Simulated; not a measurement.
# C2H6GeO: rigid scan of one bond length in Python

How does the energy of C2H6GeO change as one bond is stretched? The task is a rigid scan of one bond length, for C2H6GeO. SMILES: C[CH2][Ge][OH].

All numbers are computed with an electronic-structure code, driven from Python. Level of theory: r2SCAN0/def2-SVP.

### 1 The system

Bond lengths: C1–C2 1.457 Å, C2–Ge3 1.938 Å, Ge3–O4 1.842 Å, C1–H5 1.132 Å, C1–H6 1.160 Å, C1–H7 1.140 Å, C2–H8 1.074 Å, C2–H9 1.153 Å, O4–H10 0.975 Å. Angles: C1–C2–Ge3 108.8°, C1–C2–H8 111.6°, C1–C2–H9 110.4°, Ge3–C2–H8 108.4°, Ge3–C2–H9 110.7°, H8–C2–H9 106.9°, C2–C1–H5 114.0°, C2–C1–H6 111.6°, C2–C1–H7 112.3°, H5–C1–H6 106.2°, H5–C1–H7 107.8°, H6–C1–H7 104.3°, C2–Ge3–O4 110.9°, Ge3–O4–H10 102.8°.

The script holds or builds the structure itself.

### 2 Script

scan.py reads:

```python
"""Stretching a bond of C2H6GeO, the rest held rigid."""

import warnings

import dft as az
import matplotlib.pyplot as plt
import numpy as np

GEOMETRY = """
C    -1.10330    0.31610   -0.03310
C    -0.11010   -0.43920    0.72010
Ge    1.12740   -1.26020   -0.52470
O     2.06670    0.01940   -1.45960
H    -1.71130   -0.31230   -0.75130
H    -1.86700    0.83570    0.66860
H    -0.63780    1.17160   -0.62640
H    -0.56550   -1.21460    1.30800
H     0.44960    0.25340    1.45280
H     2.43440    0.57890   -0.75140
"""

warnings.simplefilter("ignore", az.DeckWarning)

system = az.Crystal.molecule()
for line in GEOMETRY.strip().splitlines():
    symbol, *xyz = line.split()
    system = system.atom(symbol, [float(v) for v in xyz])

symbols = [site.symbol for site in system.cartesian_sites]
start = np.array([site.position_ang for site in system.cartesian_sites])
axis = (start[0] - start[1]) / np.linalg.norm(start[0] - start[1])
moving = [0, 4, 5, 6]
lengths, energies = [1.283, 1.341, 1.399, 1.457, 1.516, 1.574, 1.632, 1.72], []
for length in lengths:
    xyz = start.copy()
    xyz[moving] += (length - np.linalg.norm(start[0] - start[1])) * axis
    point = az.Crystal.molecule()
    for symbol, place in zip(symbols, xyz):
        point = point.atom(symbol, place.tolist())
    calculation = (
        point.calculation()
        .basis(gaussian="def2-SVP")
        .functional("r2scan0")
    )
    summary = calculation.run(threads=1).report
    energies.append(summary["free_energy_ev"])
    print(f"r = {length:6.3f} A  E = {energies[-1]:.5f} eV  <S^2> = {abs(summary['mean_field']['state']['spin_squared']):.3f}")

# quartic fit about the minimum
fit = np.polynomial.Polynomial.fit(lengths, np.array(energies) - min(energies), 4).convert()
roots = [r.real for r in fit.deriv().roots() if abs(r.imag) < 1e-9 and fit.deriv(2)(r.real) > 0]
r_e = min(roots, key=lambda r: abs(r - lengths[int(np.argmin(energies))]))
print(f"minimum of the fit at {r_e:.4f} A, force constant {fit.deriv(2)(r_e):.2f} eV/A^2")
plt.figure(figsize=(4.5, 3))
plt.plot(lengths, np.array(energies) - min(energies), "o-")
plt.xlabel("bond length (A)")
plt.ylabel("E - E(min) (eV)")
plt.tight_layout()
plt.savefig("scan.png", dpi=100)
```

### 3 What the engine is handed

The engine receives this input (first run):

```yaml
crystal:
  periodic: [false, false, false]
  atoms:
    - { symbol: C, position_ang: [-0.9844033271664961, 0.2256825040363014, 0.057066103481871806] }
    - { symbol: C, position_ang: [-0.1101, -0.4392, 0.7201] }
    - { symbol: Ge, position_ang: [1.1274, -1.2602, -0.5247] }
    - { symbol: O, position_ang: [2.0667, 0.0194, -1.4596] }
    - { symbol: H, position_ang: [-1.5924033271664961, -0.4027174959636986, -0.6611338965181282] }
    - { symbol: H, position_ang: [-1.748103327166496, 0.7452825040363014, 0.7587661034818718] }
    - { symbol: H, position_ang: [-0.5189033271664962, 1.0811825040363015, -0.5362338965181281] }
    - { symbol: H, position_ang: [-0.5655, -1.2146, 1.308] }
    - { symbol: H, position_ang: [0.4496, 0.2534, 1.4528] }
    - { symbol: H, position_ang: [2.4344, 0.5789, -0.7514] }
basis:
  gaussian:
    orbitals: def2-SVP
hamiltonian:
  xc: r2scan0
```

### 4 Launch

Started as:

```bash
$ python scan.py
```

What it wrote:

```text
r =  1.283 A  E = -60721.27779 eV  <S^2> = 0.000
r =  1.341 A  E = -60721.91014 eV  <S^2> = 0.000
r =  1.399 A  E = -60722.30131 eV  <S^2> = 0.000
r =  1.457 A  E = -60722.51035 eV  <S^2> = 0.000
r =  1.516 A  E = -60722.58285 eV  <S^2> = 0.000
r =  1.574 A  E = -60722.55162 eV  <S^2> = 0.000
r =  1.632 A  E = -60722.44565 eV  <S^2> = 0.000
r =  1.720 A  E = -60722.18681 eV  <S^2> = 0.000
minimum of the fit at 1.5240 A, force constant 28.39 eV/A^2
```

Run time: 66 s. Hardware: 1 thread of Arm Neoverse V2, shared host; peak memory 0.34 GiB.

### 5 What changed from run to run

The engine's inputs for some of the other runs:

Run 2, against run 1:

```diff
@@ -4 +4 @@
-    - { symbol: C, position_ang: [-0.9844033271664961, 0.2256825040363014, 0.057066103481871806] }
+    - { symbol: C, position_ang: [-1.0239275617539139, 0.25573954630762297, 0.027092630373491862] }
@@ -8,3 +8,3 @@
-    - { symbol: H, position_ang: [-1.5924033271664961, -0.4027174959636986, -0.6611338965181282] }
-    - { symbol: H, position_ang: [-1.748103327166496, 0.7452825040363014, 0.7587661034818718] }
-    - { symbol: H, position_ang: [-0.5189033271664962, 1.0811825040363015, -0.5362338965181281] }
+    - { symbol: H, position_ang: [-1.631927561753914, -0.3726604536923771, -0.6911073696265081] }
+    - { symbol: H, position_ang: [-1.787627561753914, 0.7753395463076229, 0.7287926303734918] }
+    - { symbol: H, position_ang: [-0.5584275617539138, 1.111239546307623, -0.5662073696265081] }
```

Run 4, against run 1:

```diff
@@ -4 +4 @@
-    - { symbol: C, position_ang: [-0.9844033271664961, 0.2256825040363014, 0.057066103481871806] }
+    - { symbol: C, position_ang: [-1.102976030928749, 0.31585363085026597, -0.032854315843268034] }
@@ -8,3 +8,3 @@
-    - { symbol: H, position_ang: [-1.5924033271664961, -0.4027174959636986, -0.6611338965181282] }
-    - { symbol: H, position_ang: [-1.748103327166496, 0.7452825040363014, 0.7587661034818718] }
-    - { symbol: H, position_ang: [-0.5189033271664962, 1.0811825040363015, -0.5362338965181281] }
+    - { symbol: H, position_ang: [-1.7109760309287492, -0.31254636914973405, -0.751054315843268] }
+    - { symbol: H, position_ang: [-1.8666760309287491, 0.835453630850266, 0.668845684156732] }
+    - { symbol: H, position_ang: [-0.6374760309287492, 1.171353630850266, -0.626154315843268] }
```

Run 6, against run 1:

```diff
@@ -4 +4 @@
-    - { symbol: C, position_ang: [-0.9844033271664961, 0.2256825040363014, 0.057066103481871806] }
+    - { symbol: C, position_ang: [-1.1827059524240568, 0.37648594025965587, -0.09331804607913786] }
@@ -8,3 +8,3 @@
-    - { symbol: H, position_ang: [-1.5924033271664961, -0.4027174959636986, -0.6611338965181282] }
-    - { symbol: H, position_ang: [-1.748103327166496, 0.7452825040363014, 0.7587661034818718] }
-    - { symbol: H, position_ang: [-0.5189033271664962, 1.0811825040363015, -0.5362338965181281] }
+    - { symbol: H, position_ang: [-1.790705952424057, -0.2519140597403441, -0.8115180460791378] }
+    - { symbol: H, position_ang: [-1.946405952424057, 0.8960859402596559, 0.6083819539208621] }
+    - { symbol: H, position_ang: [-0.717205952424057, 1.2319859402596558, -0.6866180460791378] }
```

### 6 Run by run

The 8 runs, in the order started:

```csv
run,distance (Å),energy from run 5 (eV),SCF cycles,CPU time (s)
1,1.28,1.3051,18,8.1
2,1.34,0.6727,18,8.1
3,1.40,0.2815,19,8.1
4,1.46,0.0725,19,8.1
5,1.52,0.0000,19,8
6,1.57,0.0312,19,8
7,1.63,0.1372,19,8
8,1.72,0.3960,19,8
```

### 7 Summary of results

| quantity | value |
| --- | --- |
| bond length at the fit's minimum | 1.5240 Å |
| runs compared | 8 |
| range of energy | 1.305 eV |
| lowest point, distance (Å) | 1.52 |

What this shows: The lowest point, at 1.52, lies inside the range. The ends stand 1.31 and 0.396 eV above it. The distance scanned is the script's pair 1, 0. The rest of the molecule is held rigid at a force-field or estimated start geometry, and the basis set is modest; single-reference methods fail as a bond breaks. The orbitals are restricted, so S² is zero by construction.
